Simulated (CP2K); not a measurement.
# IPEA1-xTB run of CHFOSe (SMILES OC(F)=[Se]), part 2 of 2

CP2K 2026.2. Earlier steps stand in the parts before.

**3. The doublet cation**

The input, calc.inp:

```
&FORCE_EVAL
    METHOD Quickstep
    &DFT
        CHARGE 1
        MULTIPLICITY 2
        LSD T
        &QS
            METHOD XTB
            EPS_DEFAULT 1.0E-10
            &XTB
                GFN_TYPE TBLITE
                &TBLITE
                    METHOD IPEA1
                &END TBLITE
                CHECK_ATOMIC_CHARGES F
            &END XTB
        &END QS
        &POISSON
            PERIODIC NONE
            POISSON_SOLVER ANALYTIC
        &END POISSON
        # self-consistent field
        &SCF
            SCF_GUESS ATOMIC
            EPS_SCF 1.0E-07
            MAX_SCF 150
            ADDED_MOS 4
            &DIAGONALIZATION
                ALGORITHM STANDARD
            &END DIAGONALIZATION
            &MIXING
                METHOD DIRECT_P_MIXING
                ALPHA 0.4
            &END MIXING
            &SMEAR ON
                METHOD FERMI_DIRAC
                ELECTRONIC_TEMPERATURE [K] 300
            &END SMEAR
        &END SCF
        &PRINT
            &MOMENTS
                PERIODIC F
                REFERENCE COM
                MAX_MOMENT 1
            &END MOMENTS
            &MO ON
                ENERGIES T
                OCCUPATION_NUMBERS T
                NDIGITS 6
                &EACH
                    QS_SCF 0
                &END EACH
                ADD_LAST NUMERIC
            &END MO
            &HIRSHFELD OFF
            &END HIRSHFELD
        &END PRINT
    &END DFT
    &SUBSYS
        # vacuum box
        &CELL
            ABC 18.4 18.7 17.3
            PERIODIC NONE
        &END CELL
        &COORD
            O      0.278180     0.996150     0.142420
            C      0.154340    -0.311740     0.084770
            F      1.198140    -0.890160     0.648630
            Se    -1.153740    -1.240710    -0.611500
            H     -0.476920     1.446470    -0.264320
        &END COORD
        &TOPOLOGY
            &CENTER_COORDINATES
            &END CENTER_COORDINATES
        &END TOPOLOGY
    &END SUBSYS
    &PRINT
        &FORCES ON
        &END FORCES
    &END PRINT
&END FORCE_EVAL
&GLOBAL
    PROJECT_NAME calc
    RUN_TYPE ENERGY_FORCE
    PRINT_LEVEL MEDIUM
&END GLOBAL
```

Run with:

```bash
OMP_NUM_THREADS=1 cp2k.psmp calc.inp > calc.out
```

The log of the run:

```text
CP2K| version string:                                       CP2K version 2026.2
 CP2K| Input file name                                                  calc.inp

 GLOBAL| Basis set file name                                           BASIS_SET
 GLOBAL| Potential file name                                           POTENTIAL
 GLOBAL| Coordinate file name                                      __STD_INPUT__
 GLOBAL| Method name                                                        CP2K
 GLOBAL| Project name                                                       calc
 GLOBAL| Run type                                                   ENERGY_FORCE
 GLOBAL| FFT library                                                       FFTW3
 GLOBAL| Diagonalization library                                       ScaLAPACK
 GLOBAL| Global print level                                               MEDIUM
 GLOBAL| Total number of message passing processes                             1
 GLOBAL| Number of threads for this process                                    1
 GLOBAL| CPU model name                                 Intel(R) Xeon(R) 6975P-C

 CELL| Volume [angstrom^3]:                                          5952.584000
 CELL| Vector a [angstrom]:      18.400     0.000     0.000   |a| =    18.400000
 CELL| Vector b [angstrom]:       0.000    18.700     0.000   |b| =    18.700000
 CELL| Vector c [angstrom]:       0.000     0.000    17.300   |c| =    17.300000
 CELL| Angle (b,c), alpha [degree]:                                    90.000000
 CELL| Angle (a,c), beta  [degree]:                                    90.000000
 CELL| Angle (a,b), gamma [degree]:                                    90.000000
 CELL| Numerically orthorhombic:                                             YES
 CELL| Periodicity                                                          NONE

 GENERATE|  Preliminary Number of Bonds generated:                             0
 GENERATE|  Achieved consistency in connectivity generation.

                  #####   #####        #     #   #     #       #
                 #     # #     #      #    ##### #     #   # #####  ####
                 #     # #           #       #   ###   #       #   #    #
                 #     #  #####     #        #   #  #  #   #   #   ######
                 #   # #       #   #         #   #   # #   #   #   #
                 #    #  #     #  #          #   #  #  # # #   #    #   #
                  #### #  #####  #           #   ###   ##  #   #     ###

                                   IPEA1-xTB
                                 Version 0.0

 xTB| Parameter file                                             xTB1_parameters
 xTB| Basis expansion STO-NG                                                   6
 xTB| Basis expansion STO-NG for Hydrogen                                      4
 xTB| Repulsive pair potential accuracy                               0.1000E-09
 xTB| Repulsive enhancement factor                                      0.000000
 xTB| Halogen interaction potential                                            T
 xTB| Halogen interaction potential cutoff radius                         20.000
 xTB| Nonbonded interactions                                                   F
 xTB| vdW potential type:                                              DFTD3(BJ)
 xTB| D3 Dispersion: Parameter                                         dftd3.dat
 xTB| Huckel constants ks kp kd                        1.850     2.250     2.000
 xTB| Huckel constants ksp k2sh                                  2.080     2.850
 xTB| Mataga-Nishimoto exponent                                            2.000
 xTB| Repulsion potential exponent                                         1.500
 xTB| Coordination number scaling kcn(s) kcn(p) kc     0.006    -0.003    -0.005
 xTB| Electronegativity scaling                                           -0.007
 xTB| Halogen potential scaling kxr kx2                          1.300     0.440
 xTB| SCC mixer:                                                       AUTO
 xTB| tblite accuracy:                                                 1.000E+00
 xTB| tblite SCC mixer damping:                                            0.400
 xTB| tblite SCC mixer iterations:                                           250
 xTB| tblite SCC mixer memory:                                               250
 xTB| tblite SCC mixer solver:                                         GVD
 xTB| tblite SCC mixer omega0:                                         1.000E-02
 xTB| tblite SCC mixer min weight:                                     1.000E+00
 xTB| tblite SCC mixer max weight:                                     1.000E+05
 xTB| tblite SCC mixer weight factor:                                  1.000E-02

 ATOMIC KIND INFORMATION

  1. Atomic kind: O                                     Number of atoms:       1

     Orbital Basis Set                                                 O _STO-9G

       Number of orbital shell sets:                                           3
       Number of orbital shells:                                               3
       Number of primitive Cartesian functions:                               21
       Number of Cartesian basis functions:                                    5
       Number of spherical basis functions:                                    5
       Norm type:                                                              3

     AE Potential information for                                         Oxygen
       Gaussian exponent of the core charge distribution:               3.753049
       Electronic configuration (s p d ...):                       2   4   0   0

[... 139 lines left out ...]
  Step     Update method      Time    Convergence         Total energy    Change
[... 24 lines left out ...]
  *** SCF run converged in    22 steps ***

  Core Hamiltonian energy:                                    -16.27674890908511
  Repulsive potential energy:                                   0.08707719670656
  Electrostatic energy:                                         0.14768612398525
  Self-consistent dispersion energy:                            0.00000000000000
  Non-self consistent dispersion energy:                       -0.00118218941928
  Correction for halogen bonding:                               0.00000000000000
  Electronic entropic energy:                                  -0.00000128614194
  Fermi energy:                                                -0.67089715914505

  Total energy:                                               -16.05055494637372
  Total energy (extrapolated to T->0):                        -16.05055430330275

 MULLIKEN POPULATION ANALYSIS

 # Atom  Element  Kind  Atomic population (alpha,beta)   Net charge  Spin moment
      1   O          1           3.063077     3.045616    -0.108694     0.017461
      2   C          2           1.805300     1.873376     0.321324    -0.068077
      3   F          3           3.503821     3.492733     0.003445     0.011088
      4   Se         4           3.302984     2.265873     0.431143     1.037112
      5   H          5           0.324817     0.322402     0.352781     0.002416
 # Total charge and spin        12.000000    11.000000     1.000000

 TB_DIPOLE| Dipole type                                             non-periodic
 TB_DIPOLE| Ref. Point [Bohr]      16.41318176      15.96802098      15.82095671
 TB_DIPOLE| Moment [a.u.]          -0.28321714       1.06024915      -0.15789118
 TB_DIPOLE| Moment [Debye]         -0.71986609       2.69488428      -0.40131931
 TB_DIPOLE| Derivative [a.u.]       0.00000000       0.00000000       0.00000000

 MO| ALPHA EIGENVALUES AND OCCUPATION NUMBERS
 MO|
 MO|  Index      Eigenvalue [a.u.]        Eigenvalue [eV]             Occupation
 MO|      1              -1.319476             -35.904756               1.000000
 MO|      2              -1.260098             -34.289000               1.000000
 MO|      3              -1.214021             -33.035196               1.000000
[... 22 lines of this table left out ...]
 MO|     26               6.093717             165.818462               0.000000
 MO| Sum:                                                              12.000000
 MO| E(Fermi):           -0.670897 a.u.        -18.256040 eV

 MO| BETA EIGENVALUES AND OCCUPATION NUMBERS
 MO|
 MO|  Index      Eigenvalue [a.u.]        Eigenvalue [eV]             Occupation
 MO|      1              -1.319281             -35.899459               1.000000
 MO|      2              -1.259954             -34.285080               1.000000
 MO|      3              -1.189369             -32.364386               1.000000
[... 11 lines of this table left out ...]
 MO|     15              -0.426232             -11.598356               0.000000
 MO| Sum:                                                              11.000000
 MO| E(Fermi):           -0.670897 a.u.        -18.256040 eV

 ENERGY| Total FORCE_EVAL ( QS ) energy [hartree]            -16.050554946373719

 FORCES| Atomic forces [hartree/bohr]
 FORCES|   Atom     x               y               z               |f|
 FORCES|      1 -1.36162215E-02 -7.22503075E-02 -6.75247027E-03   7.38315940E-02
 FORCES|      2  9.44644851E-02  8.46128393E-02  5.01025799E-02   1.36356665E-01
 FORCES|      3 -4.53128275E-02  1.22859596E-02 -2.44062370E-02   5.29137179E-02
 FORCES|      4 -3.47073483E-02 -2.91824203E-02 -1.84283021E-02   4.89470734E-02
 FORCES|      5 -8.28087715E-04  4.53392881E-03 -5.15570662E-04   4.63767752E-03
 FORCES| Sum    -1.06902334E-16 -9.80118764E-17  4.98732999E-17
 FORCES| Total atomic force                                       1.53368129E-16

 MEMORY| Estimated peak process memory [MiB]                                 193

 -------------------------------------------------------------------------------
 ----                             MULTIGRID INFO                            ----
 -------------------------------------------------------------------------------
 total grid count     :          8190              cutoff [a.u.]            1.00

 -------------------------------------------------------------------------------
 -                                                                             -
 -                                T I M I N G                                  -
 -                                                                             -
 -------------------------------------------------------------------------------
 SUBROUTINE                       CALLS  ASD         SELF TIME        TOTAL TIME
                                MAXIMUM       AVERAGE  MAXIMUM  AVERAGE  MAXIMUM
 CP2K                                 1  1.0    0.003    0.003    0.060    0.060
 qs_forces                            1  2.0    0.000    0.000    0.049    0.049
 qs_energies                          1  3.0    0.000    0.000    0.047    0.047
 scf_env_do_scf                       1  4.0    0.000    0.000    0.042    0.042
 scf_env_do_scf_inner_loop           22  5.0    0.002    0.002    0.042    0.042
 qs_scf_new_mos                      22  6.0    0.000    0.000    0.037    0.037
 cp_dbcsr_plus_fm_fm_t               48  7.9    0.000    0.000    0.021    0.021
 calculate_dm_sparse                 46  7.0    0.000    0.000    0.020    0.020
 dbcsr_multiply_generic              48  8.9    0.001    0.001    0.015    0.015
 make_m2s                            96  9.9    0.001    0.001    0.009    0.009
 copy_dbcsr_to_fm                    88  7.5    0.000    0.000    0.008    0.008
 eigensolver                         45  7.0    0.001    0.001    0.007    0.007
 dbcsr_complete_redistribute        183  9.2    0.003    0.003    0.007    0.007
 qs_init_subsys                       1  2.0    0.002    0.002    0.006    0.006
 qs_diis_b_step                      21  7.0    0.000    0.000    0.006    0.006
 -------------------------------------------------------------------------------

 -------------------------------------------------------------------------------
```

It took 0.97 s on 1 thread of Intel Xeon 6975P-C (Granite Rapids), shared host; peak memory 0.19 GiB.

**4. Outcome**

The summary covers parts 1 to 2.

Level: IPEA1-xTB.

```
                                                 quantity         value
                             singlet CHFOSe: total energy  -16.57849 Eh
singlet CHFOSe: dipole moment (from atomic charges alone)        2.09 D
                              singlet CHFOSe: HOMO energy     -11.14 eV
                              singlet CHFOSe: LUMO energy      -7.77 eV
                            singlet CHFOSe: HOMO–LUMO gap       3.37 eV
                 singlet CHFOSe: largest force on an atom    2.148 eV/Å
                             doublet cation: total energy  -16.05055 Eh
       doublet cation: HOMO energy (highest over α and β)     -18.51 eV
        doublet cation: LUMO energy (lowest over α and β)     -18.01 eV
                 doublet cation: largest force on an atom    7.012 eV/Å
       vertical ionisation energy (to the doublet cation)     14.366 eV
```

In words: The vertical ionisation energy comes to 14.37 eV (1386 kJ/mol). The largest force (singlet CHFOSe) is 2.15 eV/Å: the shape isn't a stationary point for this species at this level. No empirical shift is applied, and without it xTB methods put this difference several eV too high. The dipole (singlet CHFOSe) comes from point charges on the atoms alone, without atomic dipoles, so it is partial.
